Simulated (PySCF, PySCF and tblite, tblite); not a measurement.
# C₆H₁₀S: conformers and averaged spectra

Aim: find the conformers of C₆H₁₀S (`S[C@@H]1CC=CCC1`), weigh them, and average their properties.

Computed with tblite 0.8.0 (tight binding) and PySCF 2.14.0 (DFT, with response routines of our own); each step states its level. Atoms count from 0 throughout.

## 1. The starting structure

17 atoms, charge 0, multiplicity 1; geometry from: MMFF94s geometry.

Bonds of the start (Å): C1–C2 1.53, C1–C6 1.53, C1–H8 1.08, C2–C3 1.51, C2–H10 1.09, C2–H9 1.10, C3–C4 1.35, C3–H11 1.08, C4–C5 1.50, C4–H12 1.09, C5–C6 1.54, C5–H13 1.09, C5–H14 1.09, C6–H15 1.11, C6–H16 1.09, S0–C1 1.84, S0–H7 1.35.

## 2. GFN2-xTB relaxation, conformer 1

The job: settings as JSON, then the geometry in Å.

```
{"job": {"xc": "GFN2-xTB", "basis": "xTB", "kind": "relax"}, "charge": 0, "multiplicity": 1}
S      2.702600    -0.407200    -0.863300
C      0.887800    -0.122100    -0.743800
C      0.613400     1.268300    -0.160600
C     -0.831000     1.448500     0.246400
C     -1.677100     0.408900     0.408700
C     -1.278500    -1.021300     0.193000
C      0.245500    -1.214000     0.119300
H      2.966600    -0.311000     0.453600
H      0.494800    -0.191900    -1.751600
H      0.838200     2.027900    -0.916700
H      1.227400     1.479200     0.711000
H     -1.182300     2.451300     0.441200
H     -2.713500     0.601400     0.696600
H     -1.733400    -1.380800    -0.733200
H     -1.676100    -1.623100     1.015100
H      0.653200    -1.191000     1.153800
H      0.455500    -2.211200    -0.279500
```

The run is started by

```bash
> OMP_NUM_THREADS=1 python ens_run.py task.json out
```

This one command runs the whole study; its stages follow in the order run.

Log:

```text
step      E/eV     max force
  0    -576.19675    1.769
  1    -576.23313    1.409
  2    -576.25448    0.324
  3    -576.26127    0.219
  4    -576.26702    0.135
  5    -576.26869    0.095
  6    -576.27019    0.075
  7    -576.27102    0.076
  8    -576.27185    0.081
  9    -576.27251    0.072
 10    -576.27316    0.077
 11    -576.27380    0.077
 12    -576.27455    0.095
 13    -576.27543    0.111
 14    -576.27641    0.097
 15    -576.27745    0.091
 16    -576.27848    0.075
 17    -576.27941    0.074
 18    -576.28008    0.069
 19    -576.28047    0.048
 20    -576.28076    0.037
 21    -576.28076    0.037
 22    -576.28091    0.034
 23    -576.28132    0.056
 24    -576.28145    0.047
 25    -576.28168    0.060
 26    -576.28201    0.037
 27    -576.28214    0.042
 28    -576.28234    0.035
 29    -576.28247    0.035
 30    -576.28259    0.029
 31    -576.28271    0.027
 32    -576.28282    0.034
 33    -576.28292    0.028
 34    -576.28300    0.026
 35    -576.28308    0.026
 36    -576.28316    0.027
 37    -576.28323    0.026
 38    -576.28329    0.017
 39    -576.28334    0.017
 40    -576.28341    0.021
 41    -576.28347    0.017
 42    -576.28350    0.013
 43    -576.28352    0.013
 44    -576.28355    0.014
 45    -576.28360    0.021
 46    -576.28365    0.023
 47    -576.28370    0.015
 48    -576.28373    0.012
 49    -576.28374    0.011
 50    -576.28375    0.010
 51    -576.28375    0.006
 52    -576.28376    0.005
 53    -576.28376    0.006
 54    -576.28376    0.007
 55    -576.28377    0.005
 56    -576.28377    0.004
```

Relaxing gained 0.087 eV and moved the atoms by 0.07 Å on average (rms).

GFN2-xTB relaxation, conformer 2:

The job: settings as JSON, then the geometry in Å.

```
{"job": {"xc": "GFN2-xTB", "basis": "xTB", "kind": "relax"}, "charge": 0, "multiplicity": 1}
S      2.111100    -0.278300    -1.212100
C      0.983000    -0.848400     0.119300
C     -0.318100    -1.413400    -0.441000
C     -1.358600    -0.349400    -0.756400
C     -1.276000     0.901300    -0.288700
C     -0.165700     1.393900     0.578600
C      0.715600     0.270200     1.136400
H      1.232200     0.562000    -1.788800
H      1.530100    -1.667600     0.634000
H     -0.775400    -2.095400     0.294700
H     -0.139900    -2.009500    -1.345500
H     -2.207700    -0.656400    -1.361700
H     -2.052000     1.622100    -0.554700
H     -0.580800     1.959600     1.416200
H      0.448500     2.107200     0.007900
H      1.648400     0.684200     1.544900
H      0.198300    -0.170100     2.006900
```

Log:

```text
step      E/eV     max force
  0    -576.18258    0.961
  1    -576.21103    0.663
  2    -576.22411    0.391
  3    -576.23339    0.212
  4    -576.24050    0.145
  5    -576.24254    0.120
  6    -576.24388    0.082
  7    -576.24462    0.098
  8    -576.24543    0.075
  9    -576.24603    0.060
 10    -576.24656    0.063
 11    -576.24710    0.069
 12    -576.24779    0.079
 13    -576.24865    0.088
 14    -576.24966    0.089
 15    -576.25078    0.088
 16    -576.25198    0.117
 17    -576.25308    0.100
 18    -576.25384    0.053
 19    -576.25433    0.055
 20    -576.25475    0.057
 21    -576.25525    0.077
 22    -576.25577    0.070
 23    -576.25617    0.043
 24    -576.25641    0.038
 25    -576.25641    0.038
 26    -576.25651    0.030
 27    -576.25674    0.031
 28    -576.25678    0.027
 29    -576.25686    0.026
 30    -576.25697    0.024
 31    -576.25703    0.025
 32    -576.25711    0.023
 33    -576.25718    0.021
 34    -576.25725    0.023
 35    -576.25732    0.022
 36    -576.25738    0.019
 37    -576.25743    0.017
 38    -576.25746    0.015
 39    -576.25751    0.021
 40    -576.25755    0.016
 41    -576.25758    0.012
 42    -576.25760    0.012
 43    -576.25763    0.015
 44    -576.25766    0.014
 45    -576.25768    0.011
 46    -576.25771    0.012
 47    -576.25773    0.015
 48    -576.25777    0.021
 49    -576.25780    0.017
 50    -576.25782    0.009
 51    -576.25784    0.010
 52    -576.25785    0.010
 53    -576.25786    0.012
 54    -576.25788    0.010
 55    -576.25789    0.007
 56    -576.25790    0.006
 57    -576.25791    0.006
 58    -576.25791    0.004
 59    -576.25792    0.003
```

The energy fell by 0.075 eV, and the atoms moved 0.08 Å (root mean square).

## 3. GFN2-xTB relaxation, conformer 3

The job: settings as JSON, then the geometry in Å.

```
{"job": {"xc": "GFN2-xTB", "basis": "xTB", "kind": "relax"}, "charge": 0, "multiplicity": 1}
S      2.462900    -1.403500     0.133100
C      0.884600    -0.558300    -0.306900
C      0.992300     0.937200     0.013100
C     -0.356600     1.631100    -0.046200
C     -1.518900     0.952100    -0.022200
C     -1.610300    -0.542800     0.058700
C     -0.279000    -1.201200     0.450200
H      3.234800    -0.731700    -0.732400
H      0.744900    -0.705700    -1.374000
H      1.644300     1.418400    -0.714900
H      1.407500     1.115600     1.003300
H     -0.364200     2.707000    -0.077600
H     -2.460000     1.504700    -0.073300
H     -1.932700    -0.928300    -0.912900
H     -2.375100    -0.809100     0.796500
H     -0.139000    -1.098000     1.550400
H     -0.342600    -2.275400     0.245100
```

Log:

```text
step      E/eV     max force
  0    -576.15889    1.604
  1    -576.18940    1.202
  2    -576.20505    0.264
  3    -576.20986    0.166
  4    -576.21499    0.142
  5    -576.21718    0.104
  6    -576.22033    0.141
  7    -576.22232    0.135
  8    -576.22383    0.090
  9    -576.22468    0.082
 10    -576.22532    0.077
 11    -576.22589    0.071
 12    -576.22652    0.094
 13    -576.22717    0.091
 14    -576.22775    0.062
 15    -576.22820    0.057
 16    -576.22862    0.072
 17    -576.22911    0.093
 18    -576.22960    0.083
 19    -576.22996    0.045
 20    -576.23020    0.034
 21    -576.23020    0.034
 22    -576.23029    0.030
 23    -576.23052    0.036
 24    -576.23056    0.028
 25    -576.23063    0.030
 26    -576.23078    0.025
 27    -576.23083    0.027
 28    -576.23094    0.026
 29    -576.23102    0.027
 30    -576.23111    0.024
 31    -576.23121    0.031
 32    -576.23132    0.033
 33    -576.23141    0.021
 34    -576.23149    0.020
 35    -576.23154    0.017
 36    -576.23157    0.018
 37    -576.23160    0.014
 38    -576.23162    0.012
 39    -576.23164    0.011
 40    -576.23166    0.010
 41    -576.23167    0.008
 42    -576.23168    0.009
 43    -576.23169    0.007
 44    -576.23170    0.009
 45    -576.23171    0.007
 46    -576.23172    0.007
 47    -576.23172    0.005
 48    -576.23173    0.006
 49    -576.23174    0.007
 50    -576.23174    0.004
```

The energy fell by 0.073 eV, and the atoms moved 0.06 Å (root mean square).

GFN2-xTB relaxation, conformer 4:

The job: settings as JSON, then the geometry in Å.

```
{"job": {"xc": "GFN2-xTB", "basis": "xTB", "kind": "relax"}, "charge": 0, "multiplicity": 1}
S      2.544500     0.704800     1.054800
C      1.036100     0.366600     0.054800
C     -0.004600     1.452800     0.298100
C     -1.365600     1.085400    -0.256300
C     -1.688200    -0.177500    -0.591000
C     -0.752600    -1.338000    -0.458100
C      0.481500    -1.018100     0.401800
H      3.284300    -0.293400     0.574100
H      1.352400     0.370200    -0.987800
H      0.309100     2.383300    -0.185800
H     -0.138400     1.671600     1.362100
H     -2.102800     1.870000    -0.350800
H     -2.680800    -0.381400    -0.991800
H     -0.422100    -1.646900    -1.460100
H     -1.285900    -2.177300    -0.012300
H      0.190700    -1.060800     1.477400
H      1.235500    -1.799300     0.251000
```

Log:

```text
step      E/eV     max force
  0    -576.15931    1.539
  1    -576.18699    1.229
  2    -576.20335    0.276
  3    -576.20838    0.185
  4    -576.21407    0.185
  5    -576.21692    0.118
  6    -576.22033    0.141
  7    -576.22246    0.141
  8    -576.22391    0.095
  9    -576.22473    0.083
 10    -576.22540    0.076
 11    -576.22600    0.062
 12    -576.22662    0.086
 13    -576.22721    0.079
 14    -576.22770    0.056
 15    -576.22807    0.051
 16    -576.22845    0.069
 17    -576.22890    0.088
 18    -576.22936    0.077
 19    -576.22970    0.048
 20    -576.22992    0.035
 21    -576.22992    0.035
 22    -576.23001    0.031
 23    -576.23022    0.040
 24    -576.23027    0.027
 25    -576.23033    0.032
 26    -576.23046    0.027
 27    -576.23051    0.029
 28    -576.23063    0.025
 29    -576.23071    0.026
 30    -576.23081    0.026
 31    -576.23093    0.032
 32    -576.23105    0.035
 33    -576.23117    0.027
 34    -576.23126    0.021
 35    -576.23133    0.019
 36    -576.23137    0.017
 37    -576.23140    0.014
 38    -576.23142    0.014
 39    -576.23145    0.013
 40    -576.23148    0.013
 41    -576.23150    0.011
 42    -576.23152    0.007
 43    -576.23153    0.009
 44    -576.23154    0.010
 45    -576.23155    0.007
 46    -576.23156    0.006
 47    -576.23157    0.005
 48    -576.23158    0.006
 49    -576.23158    0.006
 50    -576.23159    0.004
 51    -576.23159    0.004
```

Gain 0.072 eV; displacement 0.06 Å root mean square.

## 4. GFN2-xTB relaxation, conformer 5

The job: settings as JSON, then the geometry in Å.

```
{"job": {"xc": "GFN2-xTB", "basis": "xTB", "kind": "relax"}, "charge": 0, "multiplicity": 1}
S      1.770900     0.556900     1.502900
C      1.132200     0.335100    -0.217000
C      0.124500     1.418200    -0.571200
C     -1.289800     1.138800    -0.130100
C     -1.686700    -0.075000     0.321300
C     -0.784200    -1.267900     0.370900
C      0.536300    -1.064800    -0.393400
H      2.668700    -0.428700     1.476800
H      2.016000     0.430200    -0.859300
H      0.081800     1.520600    -1.663100
H      0.428800     2.396100    -0.189000
H     -2.003700     1.950200    -0.148600
H     -2.715400    -0.209500     0.660800
H     -1.296700    -2.136700    -0.047300
H     -0.578600    -1.490700     1.427300
H      1.249800    -1.847200    -0.093800
H      0.339100    -1.213600    -1.457100
```

Log:

```text
step      E/eV     max force
  0    -576.08511    2.051
  1    -576.11349    1.659
  2    -576.13803    0.270
  3    -576.14465    0.227
  4    -576.15388    0.197
  5    -576.15736    0.138
  6    -576.16143    0.150
  7    -576.16396    0.154
  8    -576.16687    0.132
  9    -576.16922    0.118
 10    -576.17129    0.112
 11    -576.17304    0.104
 12    -576.17494    0.105
 13    -576.17709    0.112
 14    -576.17917    0.098
 15    -576.18087    0.094
 16    -576.18233    0.085
 17    -576.18383    0.075
 18    -576.18518    0.072
 19    -576.18611    0.075
 20    -576.18674    0.065
 21    -576.18737    0.059
 22    -576.18815    0.090
 23    -576.18888    0.088
 24    -576.18939    0.052
 25    -576.18975    0.051
 26    -576.19013    0.053
 27    -576.19056    0.067
 28    -576.19094    0.056
 29    -576.19121    0.038
 30    -576.19121    0.038
 31    -576.19132    0.030
 32    -576.19157    0.033
 33    -576.19162    0.031
 34    -576.19170    0.037
 35    -576.19185    0.019
 36    -576.19189    0.018
 37    -576.19197    0.021
 38    -576.19202    0.025
 39    -576.19208    0.021
 40    -576.19214    0.020
 41    -576.19220    0.019
 42    -576.19228    0.027
 43    -576.19236    0.027
 44    -576.19246    0.025
 45    -576.19255    0.025
 46    -576.19265    0.025
 47    -576.19276    0.030
 48    -576.19289    0.027
 49    -576.19300    0.024
 50    -576.19309    0.021
 51    -576.19317    0.020
 52    -576.19325    0.025
 53    -576.19335    0.021
 54    -576.19342    0.019
 55    -576.19348    0.017
 56    -576.19353    0.018
 57    -576.19359    0.022
 58    -576.19365    0.020
 59    -576.19371    0.018
 60    -576.19376    0.018
 61    -576.19380    0.014
 62    -576.19382    0.010
 63    -576.19384    0.006
 64    -576.19384    0.005
 65    -576.19385    0.004
 66    -576.19385    0.004
```

Relaxing gained 0.109 eV and moved the atoms by 0.11 Å on average (rms).

GFN2-xTB relaxation, conformer 6:

The job: settings as JSON, then the geometry in Å.

```
{"job": {"xc": "GFN2-xTB", "basis": "xTB", "kind": "relax"}, "charge": 0, "multiplicity": 1}
S      2.093400     0.253900    -1.118900
C      1.115100    -0.086600     0.395700
C      0.280300    -1.370600     0.258500
C     -1.049300    -1.146300    -0.441300
C     -1.576800     0.058800    -0.638600
C     -0.924000     1.334000    -0.203700
C      0.242400     1.112700     0.771600
H      2.761100    -0.899600    -1.141500
H      1.865100    -0.255900     1.198400
H      0.048000    -1.764200     1.259800
H      0.831400    -2.152000    -0.268000
H     -1.587600    -2.041400    -0.767600
H     -2.529400     0.150900    -1.160100
H     -1.662400     1.973700     0.279600
H     -0.572300     1.884400    -1.085800
H      0.835700     2.027200     0.874200
H     -0.177800     0.932900     1.777800
```

Log:

```text
step      E/eV     max force
  0    -576.10204    0.767
  1    -576.12621    0.355
  2    -576.13680    0.327
  3    -576.14423    0.258
  4    -576.15037    0.209
  5    -576.15512    0.174
  6    -576.15763    0.149
  7    -576.15975    0.149
  8    -576.16170    0.131
  9    -576.16366    0.126
 10    -576.16553    0.106
 11    -576.16756    0.128
 12    -576.16982    0.137
 13    -576.17220    0.142
 14    -576.17436    0.103
 15    -576.17616    0.106
 16    -576.17774    0.131
 17    -576.17910    0.096
 18    -576.18007    0.070
 19    -576.18082    0.076
 20    -576.18160    0.078
 21    -576.18251    0.090
 22    -576.18344    0.065
 23    -576.18419    0.055
 24    -576.18478    0.056
 25    -576.18538    0.076
 26    -576.18601    0.080
 27    -576.18650    0.053
 28    -576.18681    0.035
 29    -576.18681    0.035
 30    -576.18693    0.026
 31    -576.18717    0.020
 32    -576.18721    0.018
 33    -576.18731    0.020
 34    -576.18734    0.027
 35    -576.18737    0.018
 36    -576.18740    0.011
 37    -576.18742    0.010
 38    -576.18744    0.010
 39    -576.18746    0.011
 40    -576.18748    0.009
 41    -576.18749    0.012
 42    -576.18752    0.014
 43    -576.18753    0.009
 44    -576.18755    0.008
 45    -576.18756    0.007
 46    -576.18757    0.009
 47    -576.18758    0.007
 48    -576.18759    0.006
 49    -576.18759    0.005
 50    -576.18760    0.006
 51    -576.18760    0.007
 52    -576.18761    0.007
 53    -576.18762    0.007
 54    -576.18763    0.010
 55    -576.18764    0.013
 56    -576.18765    0.012
 57    -576.18767    0.007
 58    -576.18767    0.006
 59    -576.18768    0.007
 60    -576.18768    0.006
 61    -576.18769    0.003
```

The energy fell by 0.086 eV, and the atoms moved 0.10 Å (root mean square).

## 5. Shieldings, conformer 1: KT3/pcSseg-1 in benzene

The job: settings as JSON, then the geometry in Å.

```
{"job": {"xc": "KT3", "basis": "pcSseg-1", "solvent": "benzene", "kind": "nmr", "pop": true}, "charge": 0, "multiplicity": 1}
S      2.656885    -0.411921    -0.954589
C      0.863569    -0.121384    -0.708397
C      0.603890     1.265579    -0.136917
C     -0.836173     1.421327     0.251100
C     -1.670648     0.405281     0.391105
C     -1.276796    -1.023603     0.176255
C      0.242342    -1.187497     0.180400
H      2.985106    -0.346061     0.334742
H      0.450493    -0.194221    -1.717786
H      0.878442     2.030921    -0.866835
H      1.231008     1.426259     0.748168
H     -1.166404     2.435246     0.428091
H     -2.702328     0.577361     0.664189
H     -1.684650    -1.364002    -0.781478
H     -1.720414    -1.649457     0.954258
H      0.620444    -1.068607     1.199222
H      0.518234    -2.183191    -0.171439
```

Log:

```text
coarse grid: 14344 points
cycle   1  E = -639.3760566700  dE =  6.574e-01  |g| = 5.144e-01  |ddm| = 3.806e+00
cycle   2  E = -639.3052205787  dE =  7.084e-02  |g| = 7.291e-01  |ddm| = 1.374e+00
cycle   3  E = -639.4506023413  dE = -1.454e-01  |g| = 1.133e-01  |ddm| = 8.950e-01
cycle   4  E = -639.4536169083  dE = -3.015e-03  |g| = 3.056e-02  |ddm| = 1.755e-01
cycle   5  E = -639.4538416745  dE = -2.248e-04  |g| = 8.353e-03  |ddm| = 3.751e-02
cycle   6  E = -639.4538569506  dE = -1.528e-05  |g| = 2.886e-03  |ddm| = 1.096e-02
cycle   7  E = -639.4538591486  dE = -2.198e-06  |g| = 5.076e-04  |ddm| = 4.066e-03
final grid: 132720 points
cycle   8  E = -639.4792951430  dE = -2.507e-04  |g| = 6.832e-03  |ddm| = 6.661e-02
cycle   9  E = -639.4792885975  dE =  6.546e-06  |g| = 6.657e-03  |ddm| = 9.569e-03
cycle  10  E = -639.4792969536  dE = -8.356e-06  |g| = 3.176e-03  |ddm| = 1.004e-02
cycle  11  E = -639.4792995448  dE = -2.591e-06  |g| = 7.328e-04  |ddm| = 3.464e-03
cycle  12  E = -639.4792996871  dE = -1.424e-07  |g| = 1.224e-04  |ddm| = 7.398e-04
cycle  13  E = -639.4792996901  dE = -2.985e-09  |g| = 6.955e-05  |ddm| = 2.036e-04
cycle  14  E = -639.4792996914  dE = -1.248e-09  |g| = 9.917e-06  |ddm| = 7.430e-05
cycle  15  E = -639.4792996914  dE = -2.410e-11  |g| = 1.934e-06  |ddm| = 1.498e-05
converged SCF energy = -639.4792996914

GIAO shielding tensors (ppm)
atom      isotropic    diamagn.    paramagn.     s11        s22        s33       span
  0 S      519.301    1057.415    -538.115    346.690    442.986    768.226    421.536
  1 C      140.103     248.203    -108.100    125.712    140.362    154.234     28.522
  2 C      140.174     249.154    -108.980    121.038    136.973    162.513     41.475
  3 C       60.397     253.376    -192.979    -36.421     68.581    149.032    185.453
  4 C       60.657     253.754    -193.097    -38.967     62.889    158.050    197.018
  5 C      151.237     248.679     -97.442    144.259    149.307    160.145     15.886
  6 C      143.572     248.945    -105.374    131.883    135.143    163.688     31.806
  7 H       30.288      30.406      -0.118     24.285     28.709     37.869     13.585
  8 H       29.222      31.998      -2.777     25.433     28.545     33.687      8.253
  9 H       29.007      30.145      -1.137     24.925     28.193     33.904      8.978
 10 H       29.605      31.358      -1.753     25.720     30.092     33.001      7.281
 11 H       25.924      30.652      -4.728     23.650     26.969     27.152      3.502
 12 H       25.919      30.378      -4.459     24.050     26.514     27.192      3.142
 13 H       29.215      30.120      -0.904     25.624     27.404     34.618      8.994
 14 H       29.450      29.440       0.009     24.985     27.669     35.694     10.709
 15 H       30.289      32.530      -2.241     26.581     30.381     33.904      7.323
 16 H       29.476      30.948      -1.472     24.708     29.892     33.828      9.121
```

Run time: 38 s. Hardware: 1 thread of Arm Neoverse N1, shared host; peak memory 0.72 GiB.

In short: HOMO -5.58 eV, LUMO -0.52 eV; dipole 1.84 D.

## 6. Single-point energy, conformer 1: B3LYP/def2-SVP in benzene

The job, as its differences from that of step 5:

```diff
@@ -1,2 +1,2 @@
-{"job": {"xc": "KT3", "basis": "pcSseg-1", "solvent": "benzene", "kind": "nmr", "pop": true}, "charge": 0, "multiplicity": 1}
+{"job": {"xc": "B3LYP", "basis": "def2-SVP", "solvent": "benzene", "kind": "sp"}, "charge": 0, "multiplicity": 1}
 S      2.656885    -0.411921    -0.954589
```

Log:

```text
coarse grid: 14344 points
cycle   1  E = -632.4282595675  dE =  7.680e-01  |g| = 3.899e-01  |ddm| = 4.351e+00
cycle   2  E = -632.4239348797  dE =  4.325e-03  |g| = 4.277e-01  |ddm| = 1.027e+00
cycle   3  E = -632.4736875931  dE = -4.975e-02  |g| = 5.555e-02  |ddm| = 5.432e-01
cycle   4  E = -632.4743559373  dE = -6.683e-04  |g| = 2.284e-02  |ddm| = 1.278e-01
cycle   5  E = -632.4744824516  dE = -1.265e-04  |g| = 7.216e-03  |ddm| = 3.743e-02
cycle   6  E = -632.4744950025  dE = -1.255e-05  |g| = 1.483e-03  |ddm| = 9.174e-03
cycle   7  E = -632.4744955879  dE = -5.854e-07  |g| = 1.984e-04  |ddm| = 2.281e-03
final grid: 132720 points
cycle   8  E = -632.5600516403  dE = -4.975e-05  |g| = 5.166e-03  |ddm| = 5.700e-02
cycle   9  E = -632.5600471380  dE =  4.502e-06  |g| = 6.635e-03  |ddm| = 1.337e-02
cycle  10  E = -632.5600589712  dE = -1.183e-05  |g| = 6.179e-04  |ddm| = 8.351e-03
cycle  11  E = -632.5600590625  dE = -9.123e-08  |g| = 2.081e-04  |ddm| = 1.256e-03
cycle  12  E = -632.5600590730  dE = -1.056e-08  |g| = 4.405e-05  |ddm| = 2.637e-04
cycle  13  E = -632.5600590735  dE = -4.247e-10  |g| = 1.671e-05  |ddm| = 7.503e-05
converged SCF energy = -632.5600590735
```

Run time: 17 s. Hardware: 1 thread of Arm Neoverse N1, shared host; peak memory 0.63 GiB.

Key values: HOMO -6.29 eV, LUMO 0.45 eV; dipole 1.68 D.

(Part 1 of 3 ends here.)
